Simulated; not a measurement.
# VMo3Se8: from a guess to a relaxed structure, part 3 of 4

Aim: relax a trial structure of VMo3Se8 and see where it ends.

DFT PBE, scalar-relativistic, plane waves, PAW. The steps go on from the part before.

## Step 4: Relaxation repeated from the relaxed cell

File input.yaml:

```yaml
crystal:
  lattice:
    - [3.3248091327, 2.89e-08, 0.0]
    - [-1.6624045914, 2.8793691572, 0.0]
    - [0.0, 0.0, 30.7826212]
  atoms:
    - { symbol: V, position: [0.0, 0.0, 0.0], spin: 1.01 }
    - { symbol: Mo, position: [0.0, 0.0, 0.753841] }
    - { symbol: Mo, position: [0.0, 0.0, 0.246159] }
    - { symbol: Mo, position: [0.0, 0.0, 0.5] }
    - { symbol: Se, position: [0.3333333333, 0.6666666667, 0.807999] }
    - { symbol: Se, position: [0.3333333333, 0.6666666667, 0.300321] }
    - { symbol: Se, position: [0.6666666667, 0.3333333333, 0.947949] }
    - { symbol: Se, position: [0.6666666667, 0.3333333333, 0.44584] }
    - { symbol: Se, position: [0.6666666667, 0.3333333333, 0.052051] }
    - { symbol: Se, position: [0.6666666667, 0.3333333333, 0.55416] }
    - { symbol: Se, position: [0.3333333333, 0.6666666667, 0.699679] }
    - { symbol: Se, position: [0.3333333333, 0.6666666667, 0.192001] }
basis:
  ecutwfc: 420
kpoints:
  mp_grid: { grid: [12, 12, 2] }
hamiltonian:
  xc: pbe
scf:
  occupations: { method: gaussian, width: 0.1 }
output:
  forces: true
  stress: true
  eigenvalues: true
  populations: true
magnetization:
  spin_polarized: true
relax:
  adjacent_minimum: "off"
  f_tol: 0.01
  max_steps: 80
  cell: { stress_tol: 0.05 }
```

Run with:

```sh
$ dft run input.yaml --threads 4 --pin off --max-ram 8192MiB --backend cpu --events-out ev --progress --plain --runs-dir out
```

The log of the run, shortened:

```text
Warning: RAYON_NUM_THREADS=4 ignored (pool sized by the plan → 4); use --threads N
[...]
Pseudopotentials: kind: paw
Pseudopotential: V, paw, valence charge 13, recommended cutoff 420 eV (normal), V.paw
Pseudopotential: Mo, paw, valence charge 14, recommended cutoff 420 eV (normal), Mo.paw
Pseudopotential: Se, paw, valence charge 16, recommended cutoff 420 eV (normal), Se.paw
Functional definition: PBE
[...]
Crystal: 12 atoms, lattice volume = 294.693 Å³
[...]
--- Löwdin populations: 12 sites ---
  site symbol       q [e]    m [muB]
     0      V     12.3615     1.1538
     1     Mo     13.7411     0.0002
     2     Mo     13.7411     0.0002
     3     Mo     13.7411    -0.0000
     4     Se     16.0408     0.0002
     5     Se     16.0454    -0.0000
     6     Se     16.2257    -0.0961
     7     Se     16.0440    -0.0000
     8     Se     16.2257    -0.0961
     9     Se     16.0440    -0.0000
    10     Se     16.0454    -0.0000
    11     Se     16.0408     0.0002
  spilling = 0.003844 (of n_electrons = 183.000000)
```

Run time: 4.6 min. Hardware: 4 threads of Arm Neoverse V2, shared host; peak memory 2.1 GiB.

Step by step:

| step | energy from step 1 (eV/cell) | largest force component (eV/Å) | pressure (GPa) | volume (Å³) |
| --- | --- | --- | --- | --- |
| 1 | 0.0000 | 0.0060 | 0.00 | 294.69 |
| 2 | 0.0000 | 0.0060 | 0.00 | 294.69 |

Step 1 is the start. Step 2 repeats the geometry before it on a plane-wave basis chosen anew for that cell, so its energy need not be comparable with the rows above.

|  | before | after | change |
| --- | --- | --- | --- |
| a (Å) | 3.325 | 3.325 | 0.0 % |
| b (Å) | 3.325 | 3.325 | 0.0 % |
| c (Å) | 30.783 | 30.783 | 0.0 % |
| volume (Å³/atom) | 24.56 | 24.56 | 0.0 % |
| shortest distance (Å) | 2.500 | 2.500 | 0.0 % |
| space group (0.01 Å) | P-6m2 | P-6m2 | same |

The run keeps the 12 symmetry operations of the start, so it could not have lowered the symmetry.

Site by site:

| atom | moment in the atom's sphere (μB) | Löwdin electrons |
| --- | --- | --- |
| V1 | 0.91 | 12.36 |
| Mo2 | 0.00 | 13.74 |
| Mo3 | 0.00 | 13.74 |
| Mo4 | 0.00 | 13.74 |
| Se5 | 0.00 | 16.04 |
| Se6 | 0.00 | 16.05 |
| Se7 | -0.05 | 16.23 |
| Se8 | 0.00 | 16.04 |
| Se9 | -0.05 | 16.23 |
| Se10 | 0.00 | 16.04 |
| Se11 | 0.00 | 16.05 |
| Se12 | 0.00 | 16.04 |

The Löwdin counts miss 0.70 of the 183 electrons, which the atomic orbitals do not span, so they are no charges.

(Part 3 of 4 ends here.)
